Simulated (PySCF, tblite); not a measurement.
# C3H9FGe: geometry, infrared bands, NMR shifts and spin-spin couplings

Wanted: the infrared bands, NMR shifts and spin-spin couplings of C3H9FGe (`FCC[CH2][GeH3]`), by calculation.

Programs: tblite 0.8.0 and PySCF 2.14.0, with density-fitted response routines of our own. Each step states its level of theory. These are calculated values for one molecule in the gas phase, unless marked as measured. Atoms are numbered from 0 throughout.

## (1) The molecule as given

14 atoms, charge 0, multiplicity 1; geometry from: force field or distance geometry start.

Bonds of the start (Å): F0–C1 1.38, C1–C2 1.50, C2–C3 1.48, C3–Ge4 1.95, C1–H5 1.13, C1–H6 1.11, C2–H7 1.10, C2–H8 1.13, C3–H9 1.10, C3–H10 1.13, Ge4–H11 1.54, Ge4–H12 1.57, Ge4–H13 1.56.

## (2) Geometry optimisation with GFN2-xTB

The job: settings as JSON, then the geometry in Å.

```
{"job": {"kind": "relax", "xc": "GFN2-xTB", "basis": "xTB"}, "charge": 0, "multiplicity": 1}
F     -0.941800     0.633600     1.630500
C     -1.596800     0.374400     0.440600
C     -0.861500    -0.567000    -0.460000
C      0.474200    -0.122700    -0.923100
Ge     1.762400     0.154000     0.507900
H     -2.561200    -0.133400     0.729300
H     -1.763400     1.356200    -0.046900
H     -0.822300    -1.584500    -0.034900
H     -1.502800    -0.647200    -1.381100
H      0.429700     0.787300    -1.531200
H      0.891300    -0.961900    -1.552600
H      1.481000    -0.694500     1.767200
H      1.853800     1.676700     0.888600
H      3.156600    -0.271500    -0.056500
```

Run with:

```console
$ OMP_NUM_THREADS=1 python probes_run.py task.json out
```

This one command runs all jobs of the session in turn.

**Question.** This job is followed by: GFN2-xTB harmonic vibrations, gas phase; GIAO PBE0/pcSseg-1 NMR shielding, non-relativistic, gas phase; B3LYP/pcJ-1 Ge:pcSseg-1 indirect spin-spin coupling, non-relativistic, gas phase. Predict these results of the whole session: strongest single infrared mode (GFN2-xTB); zero-point energy (GFN2-xTB); ¹³C shifts against TMS (PBE0/pcSseg-1); ¹H shifts against TMS (PBE0/pcSseg-1, means over atoms taken as alike); ¹⁹F shifts against CFCl3 (PBE0/pcSseg-1); ⁷³Ge shifts against GeMe4 (PBE0/pcSseg-1); surface potential, least and greatest; largest coupling of the table (B3LYP/pcSseg-1+pcJ-1).

As calculated:

| quantity | value |
| --- | --- |
| strongest single infrared mode (GFN2-xTB) | 2107 cm⁻¹, 452 km/mol |
| zero-point energy (GFN2-xTB) | 67.3 kcal/mol |
| ¹³C shifts against TMS (PBE0/pcSseg-1) | 89.4, 32.3, 10.0 ppm |
| ¹H shifts against TMS (PBE0/pcSseg-1, means over atoms taken as alike) | 4.77, 3.54, 1.89, 1.03 ppm |
| ¹⁹F shifts against CFCl3 (PBE0/pcSseg-1) | -239.1 ppm |
| ⁷³Ge shifts against GeMe4 (PBE0/pcSseg-1) | -222 ppm |
| surface potential, least and greatest | -1.01 V and 0.99 V |
| largest coupling of the table (B3LYP/pcSseg-1+pcJ-1) | ¹J(F,C) F0–C1, -215.2 Hz |

**Reading.** Over 83 steps the energy fell by 0.328 eV; of the close pairs, Ge4–H12 changed most, 1.572 to 1.490 Å. No mode is imaginary among the 36: a minimum at this level. The strongest single mode, at 2107 cm⁻¹, moves mainly H11 and H12. Unscaled tight-binding wavenumbers are off by several per cent, some by more. Its intensities can rank the bands wrongly. The most deshielded hydrogen is H5, H6 (mean) (hydrogen on an sp3 CH2 bonded to F), at 4.77 ppm: its carbon carries F, an electronegative neighbour. At PBE0/pcSseg-1: The largest span, 176 ppm, is at Ge4, where the paramagnetic term is -1202 ppm. Of the pairs tabulated at B3LYP/pcSseg-1+pcJ-1, F0–C1 couples most strongly (-215.2 Hz; Fermi contact -269.5 Hz). Couplings across rotatable bonds belong to this one conformer; where others are populated, the observed values are averages, and the simulated multiplets take (2 J gauche + J anti)/3 across rotating chain bonds. Spin-orbit coupling is left out, which matters for shieldings and couplings at and beside the heavy atoms.

Run times (inputs of 14 atoms), wall time on one thread of Arm Neoverse N1: PBE0/pcSseg-1 NMR shielding in PySCF, 42 s. The hosts were shared with other jobs.
